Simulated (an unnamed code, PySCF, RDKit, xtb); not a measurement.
**InBGeSiH4: a search for the lowest isomer**

Given the formula InBGeSiH4 and nothing else, which arrangement of the atoms is the most stable in the gas at 298.15 K, and what are its properties?

Plan: many cheap relaxations first (GFN2-xTB), then density-functional screening, relaxation at PBE0-D3(BJ)/def2-SVP, vibrations and a final energy. The numbers are computed, not measured.

6 further runs of the same task are left out: 6 set aside as unsound or not needed.

### 1 Drawing up candidates

A program enumerates the bonding patterns with one Lewis structure each (two rings at most, one unusual centre or charged pair), with their diastereomers. O–O, O–halogen and N–halogen bonds and N–N–N chains are not drawn. That gives 45 candidates.

c022 [GeH3][In]1[B]=[SiH]1; c055 [InH2][Si]1=[B][GeH2]1; c076 [SiH]#[Ge][BH][InH2]; c083 [BH]1[GeH]=[SiH][InH]1; c096 [BH2][In]1[SiH]=[GeH]1; c174 [GeH2]1[B]2[InH][Si@H]12; c203 [BH]=[Ge]=[SiH][InH2]; c240 [GeH]#[Si][BH][InH2]; c241 [SiH3][Ge]1=[B][InH]1; c267 [BH]1[Si@@H]2[GeH2][In]12; c303 [BH]=[Ge]1[SiH2][InH]1; c372 [B]#[Ge][SiH2][InH2]; c402 [GeH2]=[Si]=[B][InH2]; c418 B[Si]1=[GeH][InH]1; c438 [InH2][B]1[SiH]=[GeH]1; c440 B[Si]#[Ge][InH2]; c462 [SiH2]=[Ge]=[B][InH2]; c483 [BH2][Ge]#[Si][InH2]; c485 B=[Si]=[GeH][InH2]; c527 [BH2][InH][Ge]#[SiH]; c530 B#[Si][InH][GeH3]; c548 [BH]1[Ge@@H]2[SiH2][In]12; c562 B#[Si][GeH2][InH2]; c563 [SiH2]1[B]2[InH][Ge@H]12; c586 [InH2][Ge]1=[SiH][BH]1; c620 [InH2][Si@@H]1[B]=[GeH]1; c629 [B]#[Ge][InH][SiH3]; c646 [SiH2]1[B]2[GeH2][In]12; c702 [InH2][Si]1=[GeH][BH]1; c724 [BH]1[Si@H]2[InH][Ge@H]12; c733 [B]1=[SiH][GeH2][InH]1; c735 [InH2][Ge]1=[B][SiH2]1; c755 [BH2][InH][Si]#[GeH]; c769 [GeH3][Si]1=[B][InH]1; c787 [BH2][Ge]1=[SiH][InH]1; c790 [SiH3][In]1[B]=[GeH]1; c857 [GeH2]=[Si]1[BH][InH]1; c871 [InH2][Ge@@H]1[B]=[SiH]1; c899 [BH]1[SiH]=[GeH][InH]1; c907 [BH]1[Si@@H]2[InH][Ge@H]12; and 5 more.

Candidates are built by distance geometry, with a force field where one applies, in up to four conformers (letters a to d). 16 starts with atoms placed at random are added, to find patterns that the rules miss.

### 2 Cheap relaxation of all starts

All 81 starts are relaxed the same way. One of them, c347 (atoms placed at random), in full:

Input file start.xyz:

```xyz
8
c347
B     -0.213500    -1.026360    -0.812060
Ge     2.202340    -0.373020    -0.157950
In     0.310670     1.501140    -1.175820
Si     0.989160    -1.807690     1.105010
H     -1.049580     1.237550     0.523690
H     -0.205840    -1.014490    -1.873530
H     -0.458740    -2.170230    -0.949870
H     -0.812630    -0.406220     0.462210
```

The run is started by

```console
xtb start.xyz --gfn 2 --opt
```

Output, cut to the lines that bear on the results:

```text
* xtb version 6.7.1
[...]
          :  # basis functions                  38          :
[...]
          :  # electrons                        18          :
[...]
          :  Hamiltonian                  GFN2-xTB          :
[...]
          :  net charge                          0          :
          :  unpaired electrons                  0          :
[...]
   *** convergence criteria satisfied after 33 iterations ***
[...]
   *** GEOMETRY OPTIMIZATION CONVERGED AFTER 39 ITERATIONS ***
[...]
   *** convergence criteria satisfied after 3 iterations ***
[...]
         ::                     SUMMARY                     ::
         :::::::::::::::::::::::::::::::::::::::::::::::::::::
         :: total energy              -8.128565902083 Eh    ::
         :: gradient norm              0.000561232283 Eh/a0 ::
         :: HOMO-LUMO gap              1.615048704497 eV    ::
         ::.................................................::
         :: SCC energy                -8.161680937813 Eh    ::
         :: -> isotropic ES            0.037790218586 Eh    ::
         :: -> anisotropic ES         -0.009593643130 Eh    ::
         :: -> anisotropic XC         -0.006942632962 Eh    ::
         :: -> dispersion             -0.013148262257 Eh    ::
         :: repulsion energy           0.033115035730 Eh    ::
         :: add. restraining           0.000000000000 Eh    ::
         :: total charge               0.000000000000 e     ::
         :::::::::::::::::::::::::::::::::::::::::::::::::::::
[...]
         9        2.0000           -0.2892320              -7.8704 (HOMO)
        10                         -0.2298801              -6.2554 (LUMO)
[...]
          | TOTAL ENERGY               -8.128565902083 Eh   |
          | GRADIENT NORM               0.000561232283 Eh/α |
          | HOMO-LUMO GAP               1.615048704497 eV   |
           -------------------------------------------------
[...]
```

### 3 Distinct minima at GFN2-xTB

80 of the 81 relaxations converged; 13 ended on a minimum already found. 67 distinct structures remain, the lowest 22 here:

```
label             start                     SMILES after     spin  energy (kcal/mol)           note
 c799            random    [H].[H].[In][Si]1[BH2][Ge]1 ‡  singlet                0.0  loosely bound
 c885            random             [BH3][SiH][Ge][In] ‡  singlet               10.7               
 c347            random             [BH3][Si][GeH][In] ‡  singlet               13.9               
 c552            random             [BH3][Ge][SiH][In] ‡  singlet               17.2               
 c134            random       [BH2]1[Si][In][GeH]1.[H] ‡  singlet               17.2  loosely bound
 c969            random         [Ge][BH2][SiH][In].[H] ‡  singlet               19.8  loosely bound
 c084            random            [BH2][SiH][GeH][In] ‡  singlet               20.3               
 c414            random           [BH3][Ge]([SiH])[In] ‡  singlet               20.6               
c958b             drawn             [SiH3][BH][Ge][In] ‡  singlet               25.8  bonds changed
 c453            random          [In][Ge]1[BH2][SiH2]1 ‡  singlet               27.2               
 c295  random and drawn          [BH2]1[Ge][SiH2][In]1 ‡  singlet               27.4               
c303a             drawn         [H].[SiH2][BH][Ge][In] ‡  singlet               28.6  loosely bound
c548a             drawn          [BH2]1[Ge][SiH2][In]1 ‡  singlet               28.8  bonds changed
 c335            random       [BH2][Ge]([SiH])[In].[H] ‡  singlet               31.3  loosely bound
 c061            random          [BH2][GeH]([SiH])[In] ‡  singlet               31.8               
 c829            random          [BH2][GeH]([SiH])[In] ‡  singlet               32.6               
c418a             drawn          [BH2][Si]([GeH])[InH] ‡  singlet               32.9  bonds changed
c958a             drawn            [SiH2][BH][Ge][InH] ‡  singlet               37.6  bonds changed
c267a             drawn           [BH][SiH][GeH2].[In] ‡  singlet               39.1  loosely bound
c787a             drawn            [BH2][Ge][SiH][InH] ‡  singlet               40.3  bonds changed
c485a             drawn  [BH][Si][Ge].[H].[H].[H].[In] ‡  singlet               43.9  loosely bound
c724a             drawn          [BH]1[SiH][InH][GeH]1 ‡  singlet               43.9  bonds changed
```

‡ marks the bonded skeleton alone, with all bonds drawn single: no Lewis structure was assigned that passes a check against the bond lengths.

### 4 Single points on the low minima

A choice of the minima (the low ones first, few conformers of a pattern, up to a cap) and the lowest that fell apart get a single point at r2SCAN-D4/def2-SVP on the tight-binding geometry, and one at HF/STO-3G for comparison. The lowest singlets are also tried as triplets at the same geometry (label ending in t). The first, c799:

Input file input.yaml:

```yaml
crystal:
  periodic: [false, false, false]
  atoms:
    - {symbol: B, position_ang: [-1.964962, 0.451893, -0.333314]}
    - {symbol: Ge, position_ang: [-0.927888, -0.940277, -1.682661]}
    - {symbol: In, position_ang: [2.468139, 0.555345, -0.925639]}
    - {symbol: Si, position_ang: [-0.233118, 1.209560, 0.036411]}
    - {symbol: H, position_ang: [0.441129, 0.642538, -2.384022]}
    - {symbol: H, position_ang: [-2.462687, -0.207418, 0.518623]}
    - {symbol: H, position_ang: [0.762465, -1.142424, -0.277039]}
    - {symbol: H, position_ang: [-2.714328, 1.087703, -0.997948]}
basis:
  gaussian:
    orbitals: def2-SVP
magnetization:
  spin_polarized: false
  initial_magnetization: 0
hamiltonian:
  xc: r2scan
  dispersion: d4
scf:
  lower_state_search: off
output: {orbitals: {seedname: orbitals}}
```

The run is started by

```console
dft run input.yaml --threads 2 --pin off --max-ram 4350MiB --events-out events.jsonl --progress --plain --runs-dir runs
```

Output, cut to the lines that bear on the results:

```text
Warning: RAYON_NUM_THREADS=2 ignored (pool sized by the plan → 2); use --threads N
Functional definition: r2SCAN
  name "r2SCAN"
[...]
1249 factors; their error is unknown
[...]
mean field -70298.64753062 eV, -2583.4276466157 hartree, gradient 2.6e-6 eV, S^2 0.000000; 0 other end points of the search recorded, 0 dependent functions left out
reference -70298.64754209 eV, -2583.4276470371 hartree; 38, 38 occupied and 72, 72 virtual orbitals, 1249 factors
Total energy: -70298.73094911 eV, -2583.4307121887 hartree
Checks for a lower state left out: stability, starts, cluster_reference, orbital_swaps, neighbouring_geometries, increment
```

Run time: 1.4 s. Hardware: 2 threads of Intel Xeon 6975P-C (Granite Rapids), shared host.

Relative energies in kcal/mol, each column from its lowest structure that stays in one piece:

```
label                         SMILES     spin  GFN2-xTB  HF/STO-3G  r2SCAN-D4/def2-SVP
 c885           [BH3][SiH][Ge][In] ‡  singlet      10.7        0.0                 0.0
 c084          [BH2][SiH][GeH][In] ‡  singlet      20.3       21.6                 8.6
 c552           [BH3][Ge][SiH][In] ‡  singlet      17.2       10.5                13.4
c885t           [BH3][SiH][Ge][In] ‡  triplet         –          –                18.1
c084t          [BH2][SiH][GeH][In] ‡  triplet         –          –                20.1
 c414         [BH3][Ge]([SiH])[In] ‡  singlet      20.6       32.7                20.3
 c347           [BH3][Si][GeH][In] ‡  singlet      13.9       47.4                23.5
 c134     [BH2]1[Si][In][GeH]1.[H] ‡  singlet      17.2       36.9                27.4
 c969       [Ge][BH2][SiH][In].[H] ‡  singlet      19.8       50.2                28.6
c552t           [BH3][Ge][SiH][In] ‡  triplet         –          –                35.6
 c799  [H].[H].[In][Si]1[BH2][Ge]1 ‡  singlet       0.0      101.3                41.2
```

‡ marks the bonded skeleton alone, with all bonds drawn single: no Lewis structure was assigned that passes a check against the bond lengths.

### 5 Patterns that tight binding lost

Some ordinary bonding patterns rearranged or fell apart under GFN2-xTB. Their starts are relaxed at r2SCAN-D4/def2-SVP instead (label ending in r). The first, c022ar:

Input file input.yaml:

```yaml
crystal:
  periodic: [false, false, false]
  atoms:
    - {symbol: B, position_ang: [2.846811, -1.433956, 3.019250]}
    - {symbol: Ge, position_ang: [-0.881075, 0.706915, 1.208144]}
    - {symbol: In, position_ang: [1.510010, -0.249792, 1.918278]}
    - {symbol: Si, position_ang: [2.841829, -2.243057, 1.301257]}
    - {symbol: H, position_ang: [-2.087443, -0.313884, 1.086457]}
    - {symbol: H, position_ang: [-0.505868, 1.304372, -0.179618]}
    - {symbol: H, position_ang: [-1.473441, 1.876286, 2.054907]}
    - {symbol: H, position_ang: [3.444879, -3.371468, 0.580854]}
basis:
  gaussian: {orbitals: def2-SVP}
hamiltonian: {xc: r2scan, dispersion: d4}
scf: {lower_state_search: off}
relax: {f_tol: 0.01}
output: {orbitals: {seedname: orbitals}}
```

The run is started by

```console
dft run input.yaml --threads 2 --pin off --max-ram 4350MiB --events-out events.jsonl --progress --plain --runs-dir runs
```

Output, cut to the lines that bear on the results:

```text
Warning: RAYON_NUM_THREADS=2 ignored (pool sized by the plan → 2); use --threads N
[...]
[... 2 set-up lines as earlier in the session ...]
[...]
1249 factors; their error is unknown
[...]
mean field -70297.82095820 eV, -2583.3972706393 hartree, gradient 9.6e-6 eV, S^2 0.000000; 0 other end points of the search recorded, 0 dependent functions left out
[...]
reference -70297.82097058 eV, -2583.3972710944 hartree; 38, 38 occupied and 72, 72 virtual orbitals, 1249 factors
[...]
Atom 4 at    -2.111519    -0.198786     1.048264 Å, force    -0.000276    -0.000432     0.000068 eV/Å
Atom 5 at    -0.677603     1.388376    -0.230243 Å, force    -0.000159    -0.000712     0.000911 eV/Å
Atom 6 at    -1.338068     1.917400     2.114910 Å, force    -0.000017    -0.000636    -0.000359 eV/Å
Atom 7 at     3.631542    -3.464295     0.564588 Å, force    -0.001782     0.003435     0.002027 eV/Å
Dipole moment:    -0.325374     0.096314    -0.271576 e Å
Checks for a lower state left out: stability, starts, cluster_reference, orbital_swaps, neighbouring_geometries, increment
```

Wall time 9 s (2 threads of Intel Xeon 6975P-C (Granite Rapids), shared host).

Energies at r2SCAN-D4/def2-SVP after that relaxation, from the lowest structure of the screen (which was not relaxed at this level):

```
 label                   SMILES     spin  energy (kcal/mol)
c022ar    [GeH3][In]1[B]=[SiH]1  singlet               47.7
c076ar  [BH]1[Ge][SiH][InH2]1 ‡  singlet               47.8
c083ar   [BH]1[GeH]=[SiH][InH]1  singlet               21.0
c174ar  [InH][B]1[SiH][GeH2]1 ‡  singlet               42.2
```

‡ marks the bonded skeleton alone, with all bonds drawn single: no Lewis structure was assigned that passes a check against the bond lengths.

### 6 Refinement at PBE0-D3(BJ)/def2-SVP

4 candidates are relaxed at PBE0-D3(BJ)/def2-SVP (chosen among the lowest in one piece, with other spins of them). The first, c885:

Input file input.yaml:

```yaml
crystal:
  periodic: [false, false, false]
  atoms:
    - {symbol: B, position_ang: [0.927005, 0.465122, 0.475133]}
    - {symbol: Ge, position_ang: [-1.300831, -1.918235, 0.748971]}
    - {symbol: In, position_ang: [-0.038186, -1.215503, -1.793687]}
    - {symbol: Si, position_ang: [-0.996756, 0.284580, 0.977392]}
    - {symbol: H, position_ang: [0.880297, 0.953507, -0.662074]}
    - {symbol: H, position_ang: [-1.795994, 1.502011, 1.284274]}
    - {symbol: H, position_ang: [1.539738, 1.142386, 1.231342]}
    - {symbol: H, position_ang: [1.441706, -0.645548, 0.365159]}
basis:
  gaussian:
    orbitals: def2-SVP
scf:
  lower_state_search: "off"
total_charge: 0
hamiltonian:
  xc: {name: PBE0}
  dispersion: d3bj
relax:
  f_tol: 0.003
```

The run is started by

```console
dft run input.yaml --threads 2 --pin off --max-ram 4350MiB --events-out events.jsonl --progress --plain --runs-dir runs
```

Output, cut to the lines that bear on the results:

```text
Warning: RAYON_NUM_THREADS=2 ignored (pool sized by the plan → 2); use --threads N
[...]
Functional definition: PBE0
  name "PBE0"
[...]
1259 factors; integrals over basis functions are off by at most 3.8e-4 eV
[...]
mean field -70288.45297501 eV, -2583.0530036071 hartree, gradient 2.9e-6 eV, S^2 0.000000; 0 other end points of the search recorded, 0 dependent functions left out
[...]
Atom 4 at     0.992512     0.798207    -0.736161 Å, force    -0.000460    -0.000339    -0.000514 eV/Å
Atom 5 at    -2.127583     1.487593     1.232346 Å, force     0.000085     0.000035     0.000317 eV/Å
Atom 6 at     1.725920     0.888773     1.180745 Å, force    -0.000136     0.000021    -0.000086 eV/Å
Atom 7 at     1.030244    -0.838226     0.473181 Å, force    -0.000132    -0.000570    -0.000522 eV/Å
Dipole moment:    -0.312915    -0.132092    -0.477814 e Å
Checks for a lower state left out: stability, starts, cluster_reference, orbital_swaps, neighbouring_geometries, increment
```

Run time: 28 s. Hardware: 2 threads of Intel Xeon 6975P-C (Granite Rapids), shared host.

Energy change by step (eV): 0.0000, -0.1510, -0.1896, -0.2089, -0.2208, -0.2345, -0.2505, -0.2626, -0.2647, -0.2669, -0.2665, -0.2673, -0.2673, -0.2673, -0.2673.

After the run. Bond lengths: Ge2–In3 2.982 Å, B1–Si4 1.985 Å, Ge2–Si4 2.245 Å, B1–H5 1.260 Å, Si4–H6 1.490 Å, B1–H7 1.213 Å, B1–H8 1.320 Å. Angles: In3–Ge2–Si4 79.6°, B1–Si4–Ge2 81.1°, B1–Si4–H6 136.0°, Ge2–Si4–H6 142.7°, Si4–B1–H5 112.3°, Si4–B1–H7 123.1°, Si4–B1–H8 97.8°, H5–B1–H7 112.4°, H5–B1–H8 104.1°, H7–B1–H8 103.6°.

### 7 After refinement

```
label     spin  r2SCAN-D4/def2-SVP (kcal/mol)  PBE0-D3(BJ)/def2-SVP, relaxed (kcal/mol)  time                                     note
 c885  singlet                            0.0                                       0.0  28 s                                         
 c552  singlet                           13.4                                       0.3  26 s  rearranged to [In][SiH]1[H][BH2][Ge]1 ‡
 c084  singlet                            8.6                                       7.3  44 s    rearranged to [BH2]1[SiH][GeH][In]1 ‡
c885t  triplet                           18.1                                      10.0  57 s
```

‡ marks the bonded skeleton alone, with all bonds drawn single: no Lewis structure was assigned that passes a check against the bond lengths.

c885: Bond lengths: Ge2–In3 2.982 Å, B1–Si4 1.985 Å, Ge2–Si4 2.245 Å, B1–H5 1.260 Å, Si4–H6 1.490 Å, B1–H7 1.213 Å, B1–H8 1.320 Å. Angles: In3–Ge2–Si4 79.6°, B1–Si4–Ge2 81.1°, B1–Si4–H6 136.0°, Ge2–Si4–H6 142.7°, Si4–B1–H5 112.3°, Si4–B1–H7 123.1°, Si4–B1–H8 97.8°, H5–B1–H7 112.4°, H5–B1–H8 104.1°, H7–B1–H8 103.6°.

c552: Bond lengths: B1–Ge2 2.161 Å, Ge2–Si4 2.313 Å, In3–Si4 2.814 Å, B1–H5 1.215 Å, Si4–H6 1.504 Å, B1–H7 1.252 Å, B1–H8 1.300 Å. Angles: B1–Ge2–Si4 59.7°, Ge2–Si4–In3 107.1°, Ge2–B1–H5 107.8°, Ge2–B1–H7 110.4°, Ge2–B1–H8 118.8°, Ge2–Si4–H6 120.3°, In3–Si4–H6 122.2°, H5–B1–H7 113.0°, H5–B1–H8 103.7°, H7–B1–H8 103.2°.

c084: Bond lengths: B1–In3 2.594 Å, Ge2–In3 2.819 Å, B1–Si4 1.922 Å, Ge2–Si4 2.315 Å, Si4–H5 1.505 Å, Ge2–H6 1.588 Å, B1–H7 1.236 Å, B1–H8 1.209 Å. Some angles: B1–In3–Ge2 65.8°, In3–B1–Si4 104.9°, In3–Ge2–Si4 88.6°, B1–Si4–Ge2 87.6°, In3–B1–H7 72.8°, In3–B1–H8 91.8°, Si4–B1–H7 115.0°, Si4–B1–H8 125.6°, In3–Ge2–H6 82.5°, Si4–Ge2–H6 96.3°.

c885t: Bond lengths: Ge2–In3 2.976 Å, B1–Si4 2.008 Å, Ge2–Si4 2.369 Å, B1–H5 1.251 Å, Si4–H6 1.509 Å, B1–H7 1.215 Å, B1–H8 1.253 Å. Angles: In3–Ge2–Si4 73.5°, B1–Si4–Ge2 118.1°, B1–Si4–H6 121.7°, Ge2–Si4–H6 119.9°, Si4–B1–H5 102.8°, Si4–B1–H7 119.2°, Si4–B1–H8 104.6°, H5–B1–H7 110.2°, H5–B1–H8 109.0°, H7–B1–H8 110.5°.

### 8 Harmonic analysis of the finalists

The lowest few in one piece go on as finalists (c885t drops out). Harmonic vibrations at PBE0-D3(BJ)/def2-SVP test each finalist and give the zero-point energy and the thermal terms. The first, c885:

Input file input.yaml:

```yaml
crystal:
  periodic: [false, false, false]
  atoms:
    - symbol: B
      position_ang: [0.838091, 0.467895, 0.469589]
    - symbol: Ge
      position_ang: [-0.737788, -1.757272, 0.882383]
    - symbol: In
      position_ang: [0.007815, -0.938111, -1.885735]
    - symbol: Si
      position_ang: [-1.072232, 0.459461, 1.010162]
    - symbol: H
      position_ang: [0.992512, 0.798207, -0.736161]
    - symbol: H
      position_ang: [-2.127583, 1.487593, 1.232346]
    - symbol: H
      position_ang: [1.725920, 0.888773, 1.180745]
    - symbol: H
      position_ang: [1.030244, -0.838226, 0.473181]
basis:
  gaussian:
    orbitals: def2-SVP
scf:
  lower_state_search: off
phonons: {}
hamiltonian:
  xc: {name: PBE0}
  dispersion: d3bj
```

The run is started by

```console
dft run input.yaml --threads 2 --pin off --max-ram 4350MiB --events-out events.jsonl --progress --plain --runs-dir runs
```

Output, cut to the lines that bear on the results:

```text
Warning: RAYON_NUM_THREADS=2 ignored (pool sized by the plan → 2); use --threads N
[... 2 set-up lines as earlier in the session ...]
[...]
1262 factors; integrals over basis functions are off by at most 4.3e-4 eV
[...]
mean field -70288.72327428 eV, -2583.0629369219 hartree, gradient 2.9e-6 eV, S^2 0.000000; 0 other end points of the search recorded, 0 dependent functions left out
[...]
Atom 6 at     1.725920     0.888773     1.180745 Å, force    -0.000102     0.000066    -0.000125 eV/Å
Atom 7 at     1.030244    -0.838226     0.473181 Å, force    -0.000502    -0.000508    -0.001025 eV/Å
Dipole moment:    -0.312915    -0.132090    -0.477812 e Å
Vibrations: 82.79 122.32 158.66 273.99 370.76 407.10 456.67 508.94 596.73 619.70 668.88 982.23 1068.46 1157.30 1836.91 2196.15 2249.10 2578.17 cm⁻¹, zero-point energy 1.012634 eV
Checks for a lower state left out: stability, starts, cluster_reference, orbital_swaps, neighbouring_geometries, increment
```

Wall time 78 s (2 threads of Intel Xeon 6975P-C (Granite Rapids), shared host).

### 9 Zero-point energy and free-energy terms

At 298.15 K and 1 atm, ideal gas, rigid rotor and harmonic oscillator:

```
label                     SMILES     spin  point group  lowest mode (cm⁻¹)  zero-point (kcal/mol)  G − E (kcal/mol)
 c885       [BH3][SiH][Ge][In] ‡  singlet           C1                  83                   23.4               1.9
 c552  [In][SiH]1[H][BH2][Ge]1 ‡  singlet           C1                  64                   23.4               1.9
 c084    [BH2]1[SiH][GeH][In]1 ‡  singlet           C1                  93                   22.7               1.1
```

Chiral structures get −RT ln 2 for their mirror image.

‡ marks the bonded skeleton alone, with all bonds drawn single: no Lewis structure was assigned that passes a check against the bond lengths.

(Continued in part 2 of 2.)
